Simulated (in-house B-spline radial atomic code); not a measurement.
# Og⁺: binding energies from hole states, part 2 of 2

How tightly is each shell of Og⁺ bound, and how much do the other electrons relax when one leaves?

Calculated with an in-house B-spline radial atomic code; Dirac-Coulomb Hartree-Fock. How tightly is each shell of Og⁺ bound, and how much do the other electrons relax when one leaves? The steps go on from the part before.

### 8 The 3p3/2 hole

Input settings:

```ini
Z = 118
electrons = 116.0
configuration = 1s2 2s2 2p6 3s2 3p-2 3p+3 3d10 4s2 4p6 4d10 4f14 5s2 5p6 5d10 5f14 6s2 6p6 6d10 7s2 7p5
hamiltonian = dirac
method = hf
spin_polarised = False
nucleus = fermi
rms_radius = 6.1351936736526005
mass_number = 295
atomic_mass = 295.216178
speed_of_light = 137.035999084
```

Result record:

```text
status: converged
scf [iteration, energy, orbital gradient]:
  - [1, -54475.4987994, 5.06]
  - [2, -54487.6621793, 0.384]
  - [3, -54488.8257331, 0.191]
  - [4, -54488.9122469, 0.0815]
  - [5, -54488.9230421, 0.0154]
  - [6, -54488.9239942, 0.00163]
  - [7, -54488.9240375, 0.000647]
  - [8, -54488.9240471, 3.38e-05]
  - [9, -54488.9240472, 3.97e-06]
  - [10, -54488.9240472, 7.41e-07]
energy [hartree]: {"total": -54488.9240472, "kinetic": 83297.4677522, "nuclear": -155810.974897, "coulomb": 18758.3429279, "exact_exchange": -733.75983071}
breit [hartree]: {"gaunt": 108.6238, "retardation": -10.65333, "frequency_dependence": -3.032453}
qed [hartree]: {"uehling": -46.87276, "wichmann_kroll": 3.026876}
recoil [hartree]: 0.04431657
orbitals [hartree, bohr; first row names the columns]:
  - ["name", "occ", "eps", "<r>"]
  - ["1s1/2", 2.0, -8193.3896, 0.0088233]
  - ["2s1/2", 2.0, -1725.6725, 0.036108]
  - ["2p1/2", 2.0, -1689.1158, 0.027419]
  - ["2p3/2", 4.0, -1145.0842, 0.041971]
  - ["3s1/2", 2.0, -475.80987, 0.096583]
  - ["3p1/2", 2.0, -457.05069, 0.088613]
  - ["3p3/2", 3.0, -323.11387, 0.11468]
  - ["3d3/2", 4.0, -291.81375, 0.097206]
  - ["3d5/2", 6.0, -270.42306, 0.10393]
  - ["4s1/2", 2.0, -144.08298, 0.20706]
  - ["4p1/2", 2.0, -134.25635, 0.20174]
  - ["4p3/2", 4.0, -94.66842, 0.2468]
  - ["4d3/2", 4.0, -79.099968, 0.23756]
  - ["4d5/2", 6.0, -73.053131, 0.2492]
  - ["4f5/2", 6.0, -52.708888, 0.22726]
  - ["4f7/2", 8.0, -50.849619, 0.23273]
  - ["5s1/2", 2.0, -41.678351, 0.40681]
  - ["5p1/2", 2.0, -36.985836, 0.41046]
  - ["5p3/2", 4.0, -25.19882, 0.49498]
  - ["5d3/2", 4.0, -18.186947, 0.51569]
  - ["5d5/2", 6.0, -16.540141, 0.53927]
  - ["5f5/2", 6.0, -7.896148, 0.5921]
  - ["5f7/2", 8.0, -7.4954868, 0.60558]
  - ["6s1/2", 2.0, -10.122841, 0.80156]
  - ["6p1/2", 2.0, -8.187537, 0.83903]
  - ["6p3/2", 4.0, -5.2106715, 1.0395]
  - ["6d3/2", 4.0, -2.6788294, 1.2169]
  - ["6d5/2", 6.0, -2.3863084, 1.2866]
  - ["7s1/2", 2.0, -2.0614678, 1.7443]
  - ["7p1/2", 1.6667, -1.4664477, 1.9294]
  - ["7p3/2", 3.3333, -0.9462817, 2.5165]
sum_r [bohr^k]: {"-1": 1322.006, "1": 61.94415, "2": 76.13892}
energy_minus_base [hartree]: 317.080984
```

It took 2.2 s on 1 thread, shared host.

### 9 The 3d3/2 hole

Input settings:

```ini
Z = 118
electrons = 116.0
configuration = 1s2 2s2 2p6 3s2 3p6 3d-3 3d+6 4s2 4p6 4d10 4f14 5s2 5p6 5d10 5f14 6s2 6p6 6d10 7s2 7p5
hamiltonian = dirac
method = hf
spin_polarised = False
nucleus = fermi
rms_radius = 6.1351936736526005
mass_number = 295
atomic_mass = 295.216178
speed_of_light = 137.035999084
```

Result record:

```text
status: converged
scf [iteration, energy, orbital gradient]:
  - [1, -54507.8576101, 5.14]
  - [2, -54519.5054838, 0.314]
  - [3, -54520.6958493, 0.159]
  - [4, -54520.7795719, 0.0679]
  - [5, -54520.7897884, 0.013]
  - [6, -54520.7907067, 0.00165]
  - [7, -54520.7907512, 0.000654]
  - [8, -54520.790761, 2.95e-05]
  - [9, -54520.7907611, 4.21e-06]
  - [10, -54520.7907611, 6.97e-07]
energy [hartree]: {"total": -54520.7907611, "kinetic": 83337.0870291, "nuclear": -155862.984898, "coulomb": 18739.6856702, "exact_exchange": -734.578562487}
breit [hartree]: {"gaunt": 108.8646, "retardation": -10.74317, "frequency_dependence": -3.198139}
qed [hartree]: {"uehling": -46.87587, "wichmann_kroll": 3.027589}
recoil [hartree]: 0.04473445
orbitals [hartree, bohr; first row names the columns]:
  - ["name", "occ", "eps", "<r>"]
  - ["1s1/2", 2.0, -8193.2572, 0.0088239]
  - ["2s1/2", 2.0, -1726.5934, 0.036109]
  - ["2p1/2", 2.0, -1689.4898, 0.027421]
  - ["2p3/2", 4.0, -1146.2939, 0.041942]
  - ["3s1/2", 2.0, -476.80902, 0.096546]
  - ["3p1/2", 2.0, -457.1057, 0.088578]
  - ["3p3/2", 4.0, -323.50054, 0.11425]
  - ["3d3/2", 3.0, -292.43885, 0.097552]
  - ["3d5/2", 6.0, -271.35847, 0.10381]
  - ["4s1/2", 2.0, -144.20743, 0.20692]
  - ["4p1/2", 2.0, -134.30331, 0.20166]
  - ["4p3/2", 4.0, -94.80406, 0.24687]
  - ["4d3/2", 4.0, -79.083271, 0.23716]
  - ["4d5/2", 6.0, -73.156393, 0.24895]
  - ["4f5/2", 6.0, -52.616069, 0.22737]
  - ["4f7/2", 8.0, -50.929016, 0.23239]
  - ["5s1/2", 2.0, -41.698841, 0.40666]
  - ["5p1/2", 2.0, -36.989476, 0.41037]
  - ["5p3/2", 4.0, -25.226267, 0.49469]
  - ["5d3/2", 4.0, -18.178792, 0.51564]
  - ["5d5/2", 6.0, -16.559919, 0.53886]
  - ["5f5/2", 6.0, -7.8738986, 0.59257]
  - ["5f7/2", 8.0, -7.506019, 0.60501]
  - ["6s1/2", 2.0, -10.125441, 0.80134]
  - ["6p1/2", 2.0, -8.186323, 0.83894]
  - ["6p3/2", 4.0, -5.2153023, 1.0389]
  - ["6d3/2", 4.0, -2.6762935, 1.2172]
  - ["6d5/2", 6.0, -2.3885094, 1.2857]
  - ["7s1/2", 2.0, -2.0614233, 1.7441]
  - ["7p1/2", 1.6667, -1.4659066, 1.9296]
  - ["7p3/2", 3.3333, -0.94671891, 2.5152]
sum_r [bohr^k]: {"-1": 1322.447, "1": 61.93708, "2": 76.09079}
energy_minus_base [hartree]: 285.21427
```

Run time: 2.2 s. Hardware: 1 thread, shared host.

### 10 What the holes cost

What follows sums up all 2 parts.

| hole | ΔSCF (eV) | −ε of the parent (eV) | −ε less ΔSCF (eV) |
| --- | --- | --- | --- |
| 1s | 222598.5 | 222740.6 | 142.10 |
| 2s | 46696.8 | 46779.2 | 82.46 |
| 2p1/2 | 45678.5 | 45770.5 | 92.02 |
| 2p3/2 | 30914.0 | 30990.2 | 76.21 |
| 3s | 12782.0 | 12830.5 | 48.47 |
| 3p1/2 | 12249.6 | 12300.9 | 51.27 |
| 3p3/2 | 8628.21 | 8671.17 | 42.96 |
| 3d3/2 | 7761.08 | 7808.98 | 47.90 |

Relaxation of the remaining electrons brings each binding energy under −ε, by 142.1 eV for 1s and 47.90 eV for 3d3/2. The spin-orbit splitting of the 2p hole is 14764.48 eV. Two partly filled shells share a symmetry and can mix in the average, which may lower the energy, in these hole states: 2p1/2; 2p3/2; 3p1/2; 3p3/2. Values are for the free ion, measured from the vacuum level.
